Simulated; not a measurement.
# CdTe (Cmcm): the structure under pressure

The task, for CdTe (Cmcm): follow the structure under pressure.

Program: an electronic-structure code. Level of theory: DFT r2SCAN, scalar-relativistic, plane waves, PAW. These are calculated values, not measurements.

### 1 The structure to begin with

It takes space group Cmcm (No. 63, orthorhombic). The conventional cell has a = 5.570 Å, b = 5.960 Å, c = 5.280 Å, α = 90.00°, β = 90.00°, γ = 90.00°. Cd (site symmetry m2m) is surrounded by 6 Te at 2.79 to 3.16 Å and 2 Cd at 3.19 Å. Te (site symmetry m2m) is surrounded by 6 Cd at 2.79 to 3.16 Å.

Coordinates:

```cif
data_structure
_symmetry_space_group_name_H-M 'P 1'
_symmetry_Int_Tables_number 1
_cell_length_a 4.0788
_cell_length_b 4.0788
_cell_length_c 5.2800
_cell_angle_alpha 90.000
_cell_angle_beta 90.000
_cell_angle_gamma 93.875
_cell_volume 87.64
loop_
_atom_site_label
_atom_site_type_symbol
_atom_site_fract_x
_atom_site_fract_y
_atom_site_fract_z
_atom_site_occupancy
Cd1 Cd 0.35000 0.65000 0.25000 1
Cd2 Cd 0.65000 0.35000 0.75000 1
Te1 Te 0.82000 0.18000 0.25000 1
Te2 Te 0.18000 0.82000 0.75000 1
```

### 2 Cell and atoms relaxed at 18 GPa

Contents of input.yaml:

```yaml
crystal:
  lattice:
    - [2.785, -2.98, 0.0]
    - [2.785, 2.98, 0.0]
    - [0.0, 0.0, 5.28]
  atoms:
    - { symbol: Cd, position: [0.35, 0.65, 0.25] }
    - { symbol: Cd, position: [0.65, 0.35, 0.75] }
    - { symbol: Te, position: [0.82, 0.18, 0.25] }
    - { symbol: Te, position: [0.18, 0.82, 0.75] }
scf:
  occupations: { method: gaussian, width: 0.08 }
output:
  forces: true
  stress: true
  eigenvalues: true
  write_density: true
  write_potential: true
  elf: true
  volumetric_format: npy
hamiltonian:
  xc: r2scan
basis:
  ecutwfc: 450
kpoints:
  mp_grid: { grid: [12, 12, 10] }
relax:
  f_tol: 0.005
  max_steps: 60
  cell: { stress_tol: 0.03, p_target: 18 }
```

The run is started by

```
$ dft run input.yaml --threads 1 --pin off --max-ram 2867MiB --backend cpu --events-out ev --progress --plain --runs-dir out
```

Standard output:

```text
Warning: basis.ecutwfc = 450 eV is below the records' recommended 500 eV, and the density's cutoff is lower with it unless basis.ecutrho_ratio is high enough to keep the records' density cutoff: compare with a run at a higher cutoff
Engine: dft, x86_64-unknown-linux-gnu
Pseudopotentials: kind: paw
Pseudopotential: Cd, paw, valence charge 20, recommended cutoff 500 eV (meta_gga), Cd.paw
Pseudopotential: Te, paw, valence charge 16, recommended cutoff 500 eV (meta_gga), Te.paw
Functional definition: r2SCAN
  parameter k0 = 0.174
  parameter k1 = 0.065
  parameter a1 = 4.9479
  exchange = r2scan_x(k0 = k0, k1 = k1, a1 = a1)
  correlation = r2scan_c
Crystal: 4 atoms, lattice volume = 87.641 Å³
Basis set: ecut = 450 eV, 1897 PW (Γ), exchange–correlation on 120×120×160 points (64 copies of the dense FFT grid, shifted against one another)
Bands: 44, of which v1, the nominal top of the filled ones, is band 36 counted from 1 (35 counted from 0)
Symmetry: 8 space group operations
Space group: Cmcm (ITA 63), of the structure as read, at distance tolerance 4.4e-5 Å
k-points: 258 of 1440
Non-local potential: Cd, projectors of the file, l = 0: 3, l = 1: 2, l = 2: 2, l = 3: 1
Non-local potential: Te, projectors of the file, l = 0: 2, l = 1: 2, l = 2: 2, l = 3: 2
PAW form: soft (Blöchl's): semilocal exchange-correlation on the pseudo side does not see the compensation charge
PAW frozen core: Cd, regenerated for the run's functional (the file was generated under x = pbe(κ = 0.804, μ = 0.2195149727645171), c = pbe(β = 0.06672455060314922))
PAW frozen core: Te, regenerated for the run's functional (the file was generated under x = pbe(κ = 0.804, μ = 0.2195149727645171), c = pbe(β = 0.06672455060314922))
PAW one-centre angular grid: Cd, 590 points (default); XC on 160 Gauss nodes
PAW one-centre angular grid: Te, 590 points (default); XC on 160 Gauss nodes
Initial density: superposition of atomic densities (neutral atoms: chi_scale 0, normalization atom), corrected by the library's trained network
Initial wavefunctions: pseudopotential atomic-orbital guess
Functional: x = r2scan, c = r2scan; τ floored in thin density (d = 2e-4 eV/Å³)
SCF iter   1: F=—  HF=-30526.079821 eV  |F-HF|=—  |Δ(HF+E_count)|=         —  Δρ=5.80e-3  dr2=1.88e-2  dr2_τ=2.22e-2  ethr=1.77e-3  ⟨swp⟩=7.6  Hψ=45483  notcnv=0  defer=151
preconditioner: auto → Kerker (q_TF=auto, 2.640 Å⁻¹)  [metal: Δε(μ)=0.049 eV  Ē_g=13.322 eV  σ=0.080 eV  W_gap=0.32  n_scr=28 (ndim 8)  ℏωp=23.8 eV  f_vac=0.000  D(μ)=0.63/eV (n_scr^D=0)]
SCF iter   2: F=—  HF=-30526.141493 eV  |F-HF|=—  |Δ(HF+E_count)|=   6.17e-2  Δρ=3.82e-3  dr2=8.83e-3  dr2_τ=7.53e-4  ethr=2.62e-5  ⟨swp⟩=2.0  Hψ=19468  notcnv=0  defer=656
SCF iter   3: F=—  HF=-30526.144142 eV  |F-HF|=—  |Δ(HF+E_count)|=   2.65e-3  Δρ=7.55e-4  dr2=6.57e-4  dr2_τ=3.32e-5  ethr=1.23e-5  ⟨swp⟩=2.0  Hψ=15351  notcnv=0  defer=656
SCF iter   4: F=—  HF=-30526.144324 eV  |F-HF|=—  |Δ(HF+E_count)|=   1.83e-4  Δρ=2.40e-4  dr2=9.54e-5  dr2_τ=6.15e-7  ethr=9.12e-7  ⟨swp⟩=2.0  Hψ=15309  notcnv=0  defer=656
SCF iter   5: F=—  HF=-30526.144325 eV  |F-HF|=—  |Δ(HF+E_count)|=   7.69e-7  Δρ=4.16e-5  dr2=1.78e-6  dr2_τ=1.19e-7  ethr=1.32e-7  ⟨swp⟩=2.0  Hψ=15352  notcnv=0  defer=656
SCF iter   6: F=—  HF=-30526.144326 eV  |F-HF|=—  |Δ(HF+E_count)|=   6.36e-7  Δρ=1.68e-5  dr2=1.94e-7  dr2_τ=1.06e-8  ethr=2.47e-9  ⟨swp⟩=2.0  Hψ=17939  notcnv=0  defer=656
SCF iter   7: F=-30526.144326 eV  HF=-30526.144326 eV  |F-HF|=1.25e-8  |Δ(HF+E_count)|=   1.55e-7  Δρ=5.85e-6  dr2=3.51e-8  dr2_τ=8.96e-10  ethr=1.39e-10  ⟨swp⟩=14.1  Hψ=79140  notcnv=0
SCF 1 converged in 7 iterations: F = -30526.144326 eV  dr2 = 3.51e-8
relax step   1: F+E_penalty+E_count = -30526.14432593 eV  Δ(F+E_penalty+E_count) = +0.000e0 eV  max|allowed force component| = 2.265e-2 eV/Å  Δτ_max = 0.0000 Å  P = +21.726 GPa  Ω = 87.641 Å³  (7 SCF iters, dr2 threshold 1.00e-7 eV, accepted)
[... from here on, the SCF cycles and remarks between the steps are left out ...]
relax step   2: F+E_penalty+E_count = -30527.14900180 eV  Δ(F+E_penalty+E_count) = -1.005e0 eV  max|allowed force component| = 1.300e-1 eV/Å  Δτ_max = 0.1140 Å  P = +9.305 GPa  Ω = 98.709 Å³  energy of the carried Pulay correction = -7.752e-3 eV  (8 SCF iters, dr2 threshold 4.00e-7 eV, rejected (line search))
relax step   3: F+E_penalty+E_count = -30526.50932509 eV  Δ(F+E_penalty+E_count) = -3.650e-1 eV  max|allowed force component| = 4.323e-2 eV/Å  Δτ_max = 0.0298 Å  P = +17.518 GPa  Ω = 90.645 Å³  energy of the carried Pulay correction = -2.259e-3 eV  (12 SCF iters, accepted)
relax step   4: F+E_penalty+E_count = -30526.47022532 eV  Δ(F+E_penalty+E_count) = +3.910e-2 eV  max|allowed force component| = 3.561e-2 eV/Å  Δτ_max = 0.0052 Å  P = +17.952 GPa  Ω = 90.282 Å³  energy of the carried Pulay correction = -1.994e-3 eV  (5 SCF iters, dr2 threshold 4.00e-7 eV, accepted)
relax step   5: F+E_penalty+E_count = -30526.47311023 eV  Δ(F+E_penalty+E_count) = -2.885e-3 eV  max|allowed force component| = 1.759e-2 eV/Å  Δτ_max = 0.0187 Å  P = +17.919 GPa  Ω = 90.295 Å³  energy of the carried Pulay correction = -2.003e-3 eV  (8 SCF iters, dr2 threshold 1.35e-7 eV, accepted)
relax step   6: F+E_penalty+E_count = -30526.47344876 eV  Δ(F+E_penalty+E_count) = -3.385e-4 eV  max|allowed force component| = 1.961e-2 eV/Å  Δτ_max = 0.0358 Å  P = +18.039 GPa  Ω = 90.283 Å³  energy of the carried Pulay correction = -1.994e-3 eV  (8 SCF iters, dr2 threshold 1.22e-7 eV, accepted)
relax step   7: F+E_penalty+E_count = -30526.48730692 eV  Δ(F+E_penalty+E_count) = -1.386e-2 eV  max|allowed force component| = 3.893e-2 eV/Å  Δτ_max = 0.0710 Å  P = +18.148 GPa  Ω = 90.380 Å³  energy of the carried Pulay correction = -2.065e-3 eV  (8 SCF iters, dr2 threshold 3.80e-7 eV, accepted)
relax step   8: F+E_penalty+E_count = -30526.51297450 eV  Δ(F+E_penalty+E_count) = -2.567e-2 eV  max|allowed force component| = 2.562e-1 eV/Å  Δτ_max = 0.1952 Å  P = +18.541 GPa  Ω = 90.705 Å³  energy of the carried Pulay correction = -2.303e-3 eV  (9 SCF iters, dr2 threshold 4.00e-7 eV, rejected (line search))
relax step   9: F+E_penalty+E_count = -30526.53823176 eV  Δ(F+E_penalty+E_count) = -5.092e-2 eV  max|allowed force component| = 2.351e-2 eV/Å  Δτ_max = 0.0976 Å  P = +18.045 GPa  Ω = 90.795 Å³  energy of the carried Pulay correction = -2.369e-3 eV  (12 SCF iters, accepted)
relax step  10: F+E_penalty+E_count = -30526.58086535 eV  Δ(F+E_penalty+E_count) = -4.263e-2 eV  max|allowed force component| = 4.715e-2 eV/Å  Δτ_max = 0.0976 Å  P = +18.019 GPa  Ω = 91.154 Å³  energy of the carried Pulay correction = -2.631e-3 eV  (9 SCF iters, dr2 threshold 3.46e-8 eV, accepted)
relax step  11: F+E_penalty+E_count = -30526.61650339 eV  Δ(F+E_penalty+E_count) = -3.564e-2 eV  max|allowed force component| = 3.654e-1 eV/Å  Δτ_max = 0.1498 Å  P = +17.758 GPa  Ω = 91.646 Å³  energy of the carried Pulay correction = -2.985e-3 eV  (9 SCF iters, dr2 threshold 4.00e-7 eV, rejected (line search))
relax step  12: F+E_penalty+E_count = -30526.60577181 eV  Δ(F+E_penalty+E_count) = -2.491e-2 eV  max|allowed force component| = 8.881e-3 eV/Å  Δτ_max = 0.0749 Å  P = +17.993 GPa  Ω = 91.349 Å³  energy of the carried Pulay correction = -2.771e-3 eV  (11 SCF iters, accepted)
relax step  13: F+E_penalty+E_count = -30526.62378070 eV  Δ(F+E_penalty+E_count) = -1.801e-2 eV  max|allowed force component| = 5.756e-2 eV/Å  Δτ_max = 0.0746 Å  P = +17.943 GPa  Ω = 91.503 Å³  energy of the carried Pulay correction = -2.882e-3 eV  (9 SCF iters, dr2 threshold 1.40e-8 eV, accepted)
relax step  14: F+E_penalty+E_count = -30526.64699773 eV  Δ(F+E_penalty+E_count) = -2.322e-2 eV  max|allowed force component| = 1.773e-2 eV/Å  Δτ_max = 0.0684 Å  P = +17.773 GPa  Ω = 91.693 Å³  energy of the carried Pulay correction = -3.019e-3 eV  (8 SCF iters, dr2 threshold 4.00e-7 eV, accepted)
relax step  15: F+E_penalty+E_count = -30526.60936989 eV  Δ(F+E_penalty+E_count) = +3.763e-2 eV  max|allowed force component| = 2.722e-2 eV/Å  Δτ_max = 0.0069 Å  P = +18.252 GPa  Ω = 91.355 Å³  energy of the carried Pulay correction = -2.776e-3 eV  (6 SCF iters, dr2 threshold 4.00e-7 eV, accepted)
relax step  16: F+E_penalty+E_count = -30526.62975602 eV  Δ(F+E_penalty+E_count) = -2.039e-2 eV  max|allowed force component| = 2.857e-3 eV/Å  Δτ_max = 0.0206 Å  P = +18.005 GPa  Ω = 91.532 Å³  energy of the carried Pulay correction = -2.904e-3 eV  (7 SCF iters, dr2 threshold 4.00e-7 eV, accepted)
relax step  17: F+E_penalty+E_count = -30526.62796290 eV  Δ(F+E_penalty+E_count) = +1.793e-3 eV  max|allowed force component| = 2.312e-3 eV/Å  Δτ_max = 0.0231 Å  P = +18.034 GPa  Ω = 91.516 Å³  energy of the carried Pulay correction = -2.892e-3 eV  (11 SCF iters, accepted)
relax step  18: F+E_penalty+E_count = -30526.63501568 eV  Δ(F+E_penalty+E_count) = -7.053e-3 eV  max|allowed force component| = 1.205e-3 eV/Å  Δτ_max = 0.0027 Å  P = +17.945 GPa  Ω = 91.579 Å³  energy of the carried Pulay correction = -2.937e-3 eV  (6 SCF iters, dr2 threshold 2.71e-8 eV, accepted)
relax step  19: F+E_penalty+E_count = -30526.63027193 eV  Δ(F+E_penalty+E_count) = +4.744e-3 eV  max|allowed force component| = 3.914e-5 eV/Å  Δτ_max = 0.0002 Å  P = +18.005 GPa  Ω = 91.536 Å³  energy of the carried Pulay correction = -2.906e-3 eV  (4 SCF iters, dr2 threshold 8.52e-9 eV, accepted)
relax step  20: F+E_penalty+E_count = -30526.63395599 eV  Δ(F+E_penalty+E_count) = -3.684e-3 eV  max|allowed force component| = 3.453e-5 eV/Å  Δτ_max = 0.0000 Å  P = +18.002 GPa  Ω = 91.536 Å³  stress off target by 1.73e-2 GPa  SCF on the basis re-selected at this cell (its energy is not comparable with the rows above)  (7 SCF iters)
basis re-selected at this cell: Δ(F+E_penalty+E_count) = -3.684e-3 eV, ΔP = -0.004 GPa vs the last step (what re-selecting the basis moved, of the pressure what is left beyond the Pulay correction that the steps carried, after the strain that the cell walked since its last selection, with what the two solves' SCF thresholds leave and, on support functions, any second-order correction that the steps lacked; it is no measure of the basis error at this ecutwfc). This SCF's stress stands 1.73e-2 GPa from its target on what of the cell is left free (relax.cell.stress_tol is 3.00e-2 GPa) and its largest allowed force component is 3.45e-5 eV/Å (relax.f_tol is 5.00e-3 eV/Å): within both
SCF converged after 7 iterations
Free energy (F): -30526.633956 eV
Harris-Foulkes:  -30526.633956 eV  (|F-HF|=0.00e0)
Internal energy: -30526.629382 eV  (E = F + TS)
E sigma→0 (E₀):  -30526.631669 eV
Entropy (-TS):   -0.004574 eV (-1.143 meV/atom)
Fermi energy:    13.887527 eV
--- Per-component energies (eV) ---
  E_band       = -1233.877262
  E_kinetic    = 1383.351301
  E_local      = -8122.580588  (includes V_loc(G=0)·N_el)
  E_nonlocal   = -550.291631
  E_hartree    = 4318.196908
  E_xc         = -573.344268
  E_vxc        = -723.316199  (∫ρ·V_xc dr)
  E_paw        = -17585.385183  (= ΣΔE_a)
  E_vpaw       = -1905.464640  (= ΣTr[D̂ρ^β])
  E_aug_tail   = -0.000008  (compensation charges beyond the density's cutoff)
  E_vtau       = 48.030696  (kinetic-family band-sum trace: ∫τ·v_τ [+ j·A + Jᵃ·Aᵃ] dr)
  E_ewald      = -9396.016082
  E_core_change = -0.559830  (= ΣΔE_core)
  E_smearing   = -0.004574  (= −TS)
  E_closure    = 0.000000  (closes the sum)
  Σ components = -30526.633956   (vs F -30526.633956, Δ=0.00e0)
--- Forces (eV/Å), atoms counted from 1 ---
  atom   1  Cd     0.00000000     0.00003453     0.00000000
  atom   2  Cd    -0.00000000    -0.00003453    -0.00000000
  atom   3  Te     0.00000000    -0.00001773     0.00000000
  atom   4  Te    -0.00000000     0.00001773    -0.00000000
  max |Σ_I F_I| component: 3.39e-21 eV/Å
--- Stress (GPa, compression-positive) ---
       18.010334       0.000000      -0.000000
        0.000000      17.982710       0.000000
       -0.000000       0.000000      18.011691
  P = ⅓ Tr σ = 18.0016 GPa (180.016 kbar)
--- Band table (eV; the first three rows and the last of 258) ---
  k-point 0: bands = ["-91.8766", "-91.8766", "-52.0382", "-52.0381", "-52.0378", "-52.0377", "-52.0368", "-52.0359", "-23.5434", "-23.5419", "-23.5405", "-23.5403", "-23.5253", "-23.5233", "-23.5211", "-23.5210", "-23.5147", "-23.5146", "0.2424", "1.5114", "4.4651", "4.5361", "4.5384", "4.5933", "4.5949", "4.5952", "4.6274", "4.8211", "4.8211", "6.0839", "8.1502", "10.8462", "10.8481", "12.7421", "13.0846", "13.0858", "13.0901", "16.1519", "18.0547", "21.5244", "21.5287", "21.5295", "22.2617", "22.8217"]
[... 3 lines left out ...]
--- Relaxed structure (19 steps of the walk, 16 accepted, 1 SCFs on fresh bases) ---
  F+E_penalty+E_count = -30526.63395599 eV   max|allowed force component| = 3.453e-5 eV/Å   (the final SCF, on the basis selected at the relaxed cell)
  cell:  # Å, volume = 91.5363 Å³
    - [2.8385518663419664, -2.839016752355048, 1.4229753238220526e-32]
    - [2.8385518663419664, 2.839016752355048, -1.471276445450919e-32]
    - [-4.578634150815344e-34, -2.5640351244565924e-32, 5.679349713820862]
  atoms:
    - { symbol: Cd, position: [0.25002563474828476, 0.7499743652517151, 0.24999999999999997] }
    - { symbol: Cd, position: [0.7499743652517151, 0.25002563474828476, 0.7499999999999998] }
    - { symbol: Te, position: [0.7500207029959187, 0.2499792970040811, 0.24999999999999997] }
    - { symbol: Te, position: [0.2499792970040811, 0.7500207029959187, 0.7499999999999998] }
```

It took 29 min on 1 thread of Intel Xeon at 2.30GHz, shared host; peak memory 1.1 GiB.

The steps of the relaxation:

```
step  energy from step 1 (eV/cell)  largest force component (eV/Å)  pressure (GPa)  volume (Å³)
   1                        0.0000                          0.0227           21.73        87.64
   2                       -1.0047                          0.1300            9.30        98.71
   3                       -0.3650                          0.0432           17.52        90.64
   4                       -0.3259                          0.0356           17.95        90.28
   5                       -0.3288                          0.0176           17.92        90.30
   6                       -0.3291                          0.0196           18.04        90.28
   7                       -0.3430                          0.0389           18.15        90.38
   8                       -0.3686                          0.2562           18.54        90.70
   9                       -0.3939                          0.0235           18.04        90.79
  10                       -0.4365                          0.0471           18.02        91.15
  11                       -0.4722                          0.3654           17.76        91.65
  12                       -0.4614                          0.0089           17.99        91.35
  13                       -0.4795                          0.0576           17.94        91.50
  14                       -0.5027                          0.0177           17.77        91.69
  15                       -0.4650                          0.0272           18.25        91.36
  16                       -0.4854                          0.0029           18.00        91.53
  17                       -0.4836                          0.0023           18.03        91.52
  18                       -0.4907                          0.0012           17.94        91.58
  19                       -0.4859                          0.0000           18.01        91.54
  20                       -0.4896                          0.0000           18.00        91.54
```

Step 1 is the start. Step 20 repeats the geometry before it on a plane-wave basis chosen anew for that cell, so its energy need not be comparable with the rows above. Steps 2, 8, 11 were tried and not accepted. The cutoff lies under the recommended one, as the log warns, so the cell and pressures carry a basis error.

Lengths and angles in the start's conventional setting:

«Before» is this run's own start.

|  | before | after | change |
| --- | --- | --- | --- |
| a (Å) | 5.570 | 5.677 | +1.9 % |
| b (Å) | 5.960 | 5.678 | -4.7 % |
| c (Å) | 5.280 | 5.679 | +7.6 % |
| volume (Å³/atom) | 21.91 | 22.88 | +4.4 % |
| shortest distance (Å) | 2.791 | 2.839 | +1.7 % |
| space group (0.01 Å) | Cmcm | Fm-3m | changed |

Axes a, b and c in the maps are those of this run's conventional cell (a, b, c = 5.677, 5.678, 5.679 Å).

Density in a lattice plane of the grid's cell (edges 5.68 and 5.68 Å, at 0.250 of the third edge), which holds Cd and Te.

Ten even steps from ' ' (0.09 e/Å³) to '@' (24.55 e/Å³):
```
                                                
                                                
::::..                ......                ..::
##++::              ::--++--::              ::++
@@##==..            ::++**++::            ..==##
##++::              ::--++--::              ::++
::::..                ......                ..::
                                                
                                                
                                                
                                                
                                                
....                ..::::::..                ..
++--::              ::++##++::              ::--
**++::            ..==##@@##==..            ::++
++--::              ::++##++::              ::--
....                ..::::::..                ..
                                                
                                                
                                                
```
Columns run along the first of these edges and rows up along the second, over one cell in 24 and 20 even steps from the bottom left corner. Atoms in the plane (fractional): Cd at (0.50, 0.25), Cd at (0.00, 0.75), Te at (0.00, 0.25), Te at (0.50, 0.75).

ELF in the same plane.

Values, 12 rows by 12 columns:
```
0.25 0.20 0.14 0.26 0.60 0.58 0.54 0.58 0.60 0.26 0.14 0.20
0.60 0.46 0.18 0.42 0.58 0.31 0.09 0.31 0.58 0.42 0.18 0.46
0.89 0.60 0.24 0.43 0.55 0.12 0.01 0.12 0.55 0.43 0.24 0.60
0.60 0.46 0.18 0.42 0.58 0.31 0.09 0.31 0.58 0.42 0.18 0.46
0.25 0.20 0.14 0.26 0.60 0.58 0.54 0.58 0.60 0.26 0.14 0.20
0.44 0.42 0.25 0.10 0.25 0.42 0.44 0.42 0.25 0.10 0.25 0.42
0.54 0.58 0.60 0.26 0.14 0.20 0.25 0.20 0.14 0.26 0.60 0.58
0.09 0.31 0.58 0.42 0.18 0.46 0.60 0.46 0.18 0.42 0.58 0.31
0.01 0.12 0.55 0.43 0.24 0.60 0.89 0.60 0.24 0.43 0.55 0.12
0.09 0.31 0.58 0.42 0.18 0.46 0.60 0.46 0.18 0.42 0.58 0.31
0.54 0.58 0.60 0.26 0.14 0.20 0.25 0.20 0.14 0.26 0.60 0.58
0.44 0.41 0.25 0.10 0.25 0.41 0.44 0.41 0.25 0.10 0.25 0.41
```
Columns run along the first of these edges and rows up along the second, over one cell in 12 and 12 even steps from the bottom left corner. Atoms in the plane (fractional): Cd at (0.50, 0.25), Cd at (0.00, 0.75), Te at (0.00, 0.25), Te at (0.50, 0.75).

Both are smooth fields of the valence electrons: close to the nuclei they are not physical.

The highest ELF values outside the cores: 0.64 on the Te–Cd line, 1.2 Å from Te; 0.64 beside Te, off the lines to its neighbours, 1.2 Å from Te.

[end of part 1 of 4]
